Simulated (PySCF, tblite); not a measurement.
# C4H8F4SeSi: geometry, infrared bands and NMR shifts

What infrared bands and NMR shifts should C4H8F4SeSi (`F[C@H](CCC(F)(F)F)[Se][SiH3]`) show?

Programs: tblite 0.8.0 and PySCF 2.14.0, with density-fitted response routines of our own. Each step states its level of theory. These are calculated values for one molecule in the gas phase, unless marked as measured. Atoms are numbered from 0 throughout.

## Step 1: The starting structure

18 atoms, charge 0, multiplicity 1; geometry from: force field or distance geometry start.

Bonds of the start (Å): F0–C1 1.40, C1–C2 1.51, C2–C3 1.54, C3–C4 1.53, C4–F5 1.38, C4–F6 1.38, C4–F7 1.39, C1–Se8 1.95, Se8–Si9 2.28, C1–H10 1.11, C2–H11 1.11, C2–H12 1.11, C3–H13 1.11, C3–H14 1.12, Si9–H15 1.47, Si9–H16 1.47, Si9–H17 1.47.

## Step 2: Relaxing the molecule with GFN2-xTB

The job: settings as JSON, then the geometry in Å.

```
{"job": {"kind": "relax", "xc": "GFN2-xTB", "basis": "xTB"}, "charge": 0, "multiplicity": 1}
F      0.922800    -1.048500     1.296700
C      0.747200    -0.093100     0.291900
C     -0.642100    -0.207300    -0.293700
C     -1.733300     0.109800     0.741600
C     -3.143300     0.016300     0.167300
F     -4.074000     0.298400     1.144400
F     -3.381600    -1.251100    -0.332200
F     -3.283000     0.941200    -0.860200
Se     2.090000    -0.402700    -1.091600
Si     3.810100     0.144200     0.303000
H      0.896900     0.915000     0.729200
H     -0.801200    -1.233200    -0.697300
H     -0.742700     0.520100    -1.127800
H     -1.571000     1.124300     1.155000
H     -1.656900    -0.613000     1.592400
H      5.080600     0.052500    -0.425800
H      3.634200     1.522600     0.793400
H      3.838300    -0.789000     1.438200
```

Command:

```sh
> OMP_NUM_THREADS=1 python probes_run.py task.json out
```

One launch serves the whole session: the jobs run in the order shown.

Output:

```text
step      E/eV     max force
  0    -993.64819    1.838
  1    -993.80754    1.003
  2    -993.88369    0.613
  3    -993.89300    0.208
  4    -993.89879    0.191
  5    -993.90240    0.260
  6    -993.90649    0.184
  7    -993.90830    0.088
  8    -993.90940    0.069
  9    -993.91008    0.074
 10    -993.91051    0.047
 11    -993.91073    0.039
 12    -993.91093    0.033
 13    -993.91119    0.055
 14    -993.91152    0.058
 15    -993.91187    0.067
 16    -993.91220    0.073
 17    -993.91251    0.052
 18    -993.91278    0.034
 19    -993.91295    0.027
 20    -993.91307    0.039
 21    -993.91320    0.041
 22    -993.91340    0.048
 23    -993.91370    0.063
 24    -993.91403    0.057
 25    -993.91432    0.034
 26    -993.91456    0.037
 27    -993.91479    0.037
 28    -993.91504    0.038
 29    -993.91528    0.041
 30    -993.91552    0.044
 31    -993.91578    0.048
 32    -993.91605    0.038
 33    -993.91630    0.037
 34    -993.91652    0.038
 35    -993.91670    0.046
 36    -993.91685    0.034
 37    -993.91699    0.026
 38    -993.91711    0.024
 39    -993.91722    0.040
 40    -993.91731    0.035
 41    -993.91739    0.020
 42    -993.91746    0.022
 43    -993.91755    0.033
 44    -993.91769    0.054
 45    -993.91787    0.056
 46    -993.91804    0.034
 47    -993.91816    0.027
 48    -993.91827    0.028
 49    -993.91841    0.045
 50    -993.91857    0.047
 51    -993.91874    0.030
 52    -993.91886    0.022
 53    -993.91894    0.020
 54    -993.91901    0.020
 55    -993.91906    0.016
 56    -993.91911    0.015
 57    -993.91915    0.015
 58    -993.91918    0.014
 59    -993.91922    0.016
 60    -993.91924    0.012
 61    -993.91926    0.011
 62    -993.91928    0.011
 63    -993.91930    0.016
 64    -993.91933    0.017
 65    -993.91936    0.015
 66    -993.91940    0.018
 67    -993.91946    0.019
 68    -993.91952    0.026
 69    -993.91958    0.023
 70    -993.91963    0.018
 71    -993.91969    0.020
 72    -993.91976    0.027
 73    -993.91987    0.041
 74    -993.92003    0.044
 75    -993.92024    0.038
 76    -993.92046    0.032
 77    -993.92066    0.037
 78    -993.92084    0.036
 79    -993.92100    0.028
 80    -993.92113    0.020
 81    -993.92122    0.023
 82    -993.92129    0.025
 83    -993.92139    0.023
 84    -993.92148    0.021
 85    -993.92155    0.017
 86    -993.92159    0.014
 87    -993.92162    0.012
 88    -993.92164    0.012
 89    -993.92166    0.009
```

Along the way: (not every step is listed)

| step | energy from step 0 (eV) | largest force (eV/Å) |
| --- | --- | --- |
| 0 | 0.0000 | 1.8376 |
| 1 | -0.1594 | 1.0025 |
| 2 | -0.2355 | 0.6130 |
| 3 | -0.2448 | 0.2077 |
| 4 | -0.2506 | 0.1909 |
| 5 | -0.2542 | 0.2603 |
| 6 | -0.2583 | 0.1843 |
| 7 | -0.2601 | 0.0881 |
| 8 | -0.2612 | 0.0690 |
| 15 | -0.2637 | 0.0670 |
| 22 | -0.2652 | 0.0483 |
| 29 | -0.2671 | 0.0408 |
| 36 | -0.2687 | 0.0339 |
| 43 | -0.2694 | 0.0327 |
| 50 | -0.2704 | 0.0469 |
| 57 | -0.2710 | 0.0152 |
| 64 | -0.2711 | 0.0166 |
| 71 | -0.2715 | 0.0197 |
| 78 | -0.2726 | 0.0365 |
| 84 | -0.2733 | 0.0212 |
| 85 | -0.2734 | 0.0173 |
| 86 | -0.2734 | 0.0139 |
| 87 | -0.2734 | 0.0124 |
| 88 | -0.2735 | 0.0121 |
| 89 | -0.2735 | 0.0095 |

Distances of close pairs at the start and the end, largest changes first:

| bond | before (Å) | after (Å) | change (Å) |
| --- | --- | --- | --- |
| C4–F7 | 1.390 | 1.342 | -0.048 |
| C4–F6 | 1.383 | 1.339 | -0.043 |
| C4–F5 | 1.379 | 1.342 | -0.037 |
| C1–Se8 | 1.953 | 1.983 | +0.031 |
| F0–C1 | 1.398 | 1.369 | -0.029 |
| C3–H14 | 1.119 | 1.092 | -0.027 |
| C2–H11 | 1.114 | 1.093 | -0.021 |
| C2–H12 | 1.111 | 1.093 | -0.019 |

The final coordinates are the input of the step that follows.

## Step 3: Vibrational analysis with GFN2-xTB

The job: settings as JSON, then the geometry in Å.

```
{"job": {"kind": "ir", "xc": "GFN2-xTB", "basis": "xTB"}, "charge": 0, "multiplicity": 1}
F      0.937638    -0.733716     1.358218
C      0.712543     0.103850     0.299088
C     -0.666308    -0.143956    -0.281745
C     -1.755792     0.135128     0.755186
C     -3.133886    -0.069370     0.159024
F     -4.103764     0.126846     1.065346
F     -3.308979    -1.305054    -0.327427
F     -3.381127     0.778098    -0.851383
Se     2.116525    -0.207223    -1.066770
Si     3.915593     0.023850     0.339529
H      0.826562     1.125911     0.682129
H     -0.726016    -1.184849    -0.610628
H     -0.794626     0.501462    -1.153954
H     -1.700977     1.166280     1.111600
H     -1.654586    -0.540338     1.607144
H      5.054537    -0.047183    -0.562928
H      3.777664     1.330336     0.982169
H      3.876241    -1.053753     1.319749
```

Output:

```text
mode    cm-1     km/mol
  1      21.7      0.51
  2      35.9      0.17
  3      55.9      1.56
  4      64.7      4.05
  5      83.1      0.34
  6     103.3      3.35
  7     113.6      0.25
  8     196.3      2.06
  9     213.5      0.23
 10     280.8     11.15
 11     330.5      1.14
 12     357.6     33.60
 13     380.3      9.61
 14     447.2     15.96
 15     478.0      7.67
 16     502.7     19.55
 17     511.9     31.24
 18     525.7     17.24
 19     574.5     32.44
 20     660.4      2.72
 21     731.1    152.50
 22     743.8    629.72
 23     769.0    164.51
 24     794.1      4.84
 25     835.5     12.02
 26     908.3     18.40
 27     986.9    196.89
 28    1051.9    280.75
 29    1059.9     32.93
 30    1085.1     37.12
 31    1104.1     47.21
 32    1157.5     78.76
 33    1187.9    159.75
 34    1191.5    105.47
 35    1250.1      8.78
 36    1261.0     97.63
 37    1296.5     46.33
 38    1350.7      6.27
 39    1442.7      8.36
 40    1454.1      4.30
 41    2269.4    215.81
 42    2318.3    166.56
 43    2339.8    222.70
 44    2888.8     24.99
 45    2979.1      1.96
 46    2985.2     10.02
 47    2993.8     12.60
 48    3001.5      4.41
```

Which atoms move in the most intense modes:

| cm⁻¹ | km/mol | atoms |
| --- | --- | --- |
| 744 | 629.7 | H15 36 %, H16 30 %, H17 26 % |
| 769 | 164.5 | H17 50 %, H16 45 % |
| 987 | 196.9 | C4 21 %, C1 14 %, H14 13 %, H13 12 % |
| 1052 | 280.8 | C4 46 %, F5 16 %, C1 14 % |
| 1188 | 159.8 | C4 57 %, H14 14 % |
| 2269 | 215.8 | H16 96 % |
| 2318 | 166.6 | H17 93 % |
| 2340 | 222.7 | H15 92 % |

## Step 4: Shielding tensors: PBE0/pcSseg-1

Settings changed since step 3:

```diff
@@ -1,2 +1,2 @@
-{"job": {"kind": "ir", "xc": "GFN2-xTB", "basis": "xTB"}, "charge": 0, "multiplicity": 1}
+{"job": {"kind": "nmr", "xc": "PBE0", "basis": "pcSseg-1"}, "charge": 0, "multiplicity": 1}
 F      0.937638    -0.733716     1.358218
```

With the program's defaults for keys left out, this is: GIAO PBE0/pcSseg-1 NMR shielding, non-relativistic, gas phase.

Output:

```text
coarse grid: 75440 points
cycle   1  E = -3246.2389881527  dE =  2.193e-01  |g| = 1.158e+00  |ddm| = 3.869e+00
cycle   2  E = -3246.0975931628  dE =  1.414e-01  |g| = 1.450e+00  |ddm| = 1.215e+00
cycle   3  E = -3246.4036801051  dE = -3.061e-01  |g| = 1.764e-01  |ddm| = 7.803e-01
cycle   4  E = -3246.4074797496  dE = -3.800e-03  |g| = 5.195e-02  |ddm| = 1.255e-01
cycle   5  E = -3246.4079156257  dE = -4.359e-04  |g| = 1.541e-02  |ddm| = 4.916e-02
cycle   6  E = -3246.4079623480  dE = -4.672e-05  |g| = 3.274e-03  |ddm| = 1.247e-02
cycle   7  E = -3246.4079640451  dE = -1.697e-06  |g| = 1.169e-03  |ddm| = 2.846e-03
final grid: 159224 points
cycle   8  E = -3246.4081407555  dE =  1.328e-07  |g| = 1.548e-03  |ddm| = 2.367e-03
cycle   9  E = -3246.4081403209  dE =  4.345e-07  |g| = 2.145e-03  |ddm| = 2.475e-03
cycle  10  E = -3246.4081412302  dE = -9.093e-07  |g| = 1.517e-04  |ddm| = 1.447e-03
cycle  11  E = -3246.4081412354  dE = -5.163e-09  |g| = 1.690e-05  |ddm| = 1.325e-04
cycle  12  E = -3246.4081412355  dE = -4.729e-11  |g| = 4.733e-06  |ddm| = 1.430e-05
converged SCF energy = -3246.4081412355

GIAO shielding tensors (ppm)
atom      isotropic    diamagn.    paramagn.     s11        s22        s33       span
  0 F      356.934     476.541    -119.606    329.468    352.993    388.342     58.874
  1 C       81.696     246.509    -164.813     38.114     83.743    123.230     85.117
  2 C      150.979     251.080    -100.102    133.538    144.716    174.681     41.143
  3 C      150.195     248.790     -98.594    129.975    147.651    172.960     42.985
  4 C       51.500     245.410    -193.911     47.231     49.621     57.647     10.416
  5 F      249.839     467.194    -217.354    159.789    246.925    342.805    183.016
  6 F      260.455     474.036    -213.581    171.683    267.882    341.799    170.117
  7 F      260.046     474.068    -214.022    169.398    265.535    345.206    175.809
  8 Se    1792.805    3001.868   -1209.063   1168.448   1618.427   2591.541   1423.092
  9 Si     410.157     879.501    -469.344    371.132    408.837    450.501     79.370
 10 H       25.718      32.995      -7.277     22.347     25.524     29.284      6.937
 11 H       29.119      32.498      -3.379     23.136     31.398     32.823      9.687
 12 H       29.631      32.718      -3.087     22.881     32.045     33.967     11.086
 13 H       29.720      30.298      -0.578     24.945     30.250     33.963      9.018
 14 H       29.088      30.097      -1.010     23.933     30.797     32.532      8.599
 15 H       27.092      27.997      -0.905     23.136     24.482     33.658     10.522
 16 H       26.826      28.642      -1.816     22.638     24.856     32.985     10.348
 17 H       26.827      28.626      -1.799     22.059     25.398     33.023     10.964
```

It took 1.9 min on 1 thread of Arm Neoverse N1, shared host; peak memory 1.1 GiB.

Shifts follow as δ = σ(reference) − σ, with reference shieldings (ppm) from runs at the same level and on the same kind of geometry: ¹H TMS 31.72, ¹³C TMS 186.9, ²⁹Si TMS 349.2, ¹⁹F CFCl3 170.9, ⁷⁷Se Me2Se 1758. The references are single molecules in the gas phase, so shifts against H2O, NH3, PH3, H3PO4 or CFCl3 are not on the usual liquid scales and can be off by tens of ppm. Atoms listed in one row are averaged.

| atoms | environment | σ (ppm) | δ (ppm) |
| --- | --- | --- | --- |
| C4 | CF3 carbon | 51.5 | 135.4 |
| C1 | sp3 CH bonded to F and Se | 81.7 | 105.2 |
| C3 | sp3 CH2 | 150.2 | 36.7 |
| C2 | sp3 CH2 | 151.0 | 35.9 |
| H10 | hydrogen on an sp3 CH bonded to F and Se | 25.72 | 6.00 |
| H15, H16, H17 | hydrogen on a silicon bonded to Se | 26.92 | 4.80 |
| H14 | hydrogen on an sp3 CH2 | 29.09 | 2.63 |
| H11 | hydrogen on an sp3 CH2 | 29.12 | 2.60 |
| H12 | hydrogen on an sp3 CH2 | 29.63 | 2.09 |
| H13 | hydrogen on an sp3 CH2 | 29.72 | 2.00 |
| F5, F6, F7 | fluorine of a CF3 group | 256.8 | -85.8 |
| F0 | fluorine on an sp3 carbon | 356.9 | -186.0 |
| Se8 | selenium bonded to C, Si | 1793 | -34 |
| Si9 | silicon bonded to Se, 3 H | 410.2 | -61.0 |

The run also stored atomic charges by several schemes (e):

| atoms | Mulliken | IAO | Hirshfeld | ESP fit |
| --- | --- | --- | --- | --- |
| F0 | -0.31 | -0.31 | -0.09 | -0.11 |
| C1 | 0.07 | 0.08 | 0.05 | -0.26 |
| C2 | -0.23 | -0.28 | -0.09 | 0.11 |
| C3 | -0.29 | -0.31 | -0.09 | -0.44 |
| C4 | 0.80 | 0.81 | 0.26 | 0.58 |
| F5, F6, F7 | -0.27 | -0.29 | -0.09 | -0.20 |
| Se8 | -0.32 | -0.13 | -0.06 | -0.22 |
| Si9 | 0.52 | 0.49 | 0.28 | 0.29 |

Mayer bond orders: F0–C1 0.86, C1–C2 1.00, C2–C3 1.00, C3–C4 1.04, C4–F5 1.00, C4–F6 1.00, C4–F7 0.99, C1–Se8 1.03, Se8–Si9 0.91.

## Step 5: Summary of results

```
                                                                 quantity                                   value
                                strongest single infrared mode (GFN2-xTB)                    744 cm⁻¹, 630 km/mol
                                             zero-point energy (GFN2-xTB)                           70.6 kcal/mol
                                   ¹³C shifts against TMS (PBE0/pcSseg-1)            135.4, 105.2, 36.7, 35.9 ppm
   ¹H shifts against TMS (PBE0/pcSseg-1, means over atoms taken as alike)  6.00, 4.80, 2.63, 2.60, 2.09, 2.00 ppm
¹⁹F shifts against CFCl3 (PBE0/pcSseg-1, means over atoms taken as alike)                       -85.8, -186.0 ppm
                                ⁷⁷Se shifts against Me2Se (PBE0/pcSseg-1)                                 -34 ppm
                                  ²⁹Si shifts against TMS (PBE0/pcSseg-1)                               -61.0 ppm
```

The optimisation took 89 steps and gained 0.273 eV; among the close pairs (by a distance rule), C4–F7 changed most, from 1.390 to 1.342 Å. No mode is imaginary among the 48: a minimum at this level. The strongest single mode, at 744 cm⁻¹, is spread over several atoms, H15, H16, H17 among them. Unscaled tight-binding wavenumbers are off by several per cent, some by more. Its intensities can rank the bands wrongly. H10 (hydrogen on an sp3 CH bonded to F and Se) lies farthest downfield among hydrogen, at 6.00 ppm; its carbon carries F, an electronegative neighbour. At PBE0/pcSseg-1: The largest span, 1423 ppm, is at Se8, where the paramagnetic term is -1209 ppm. Spin-orbit coupling is left out, which matters for shieldings and couplings at and beside the heavy atoms.
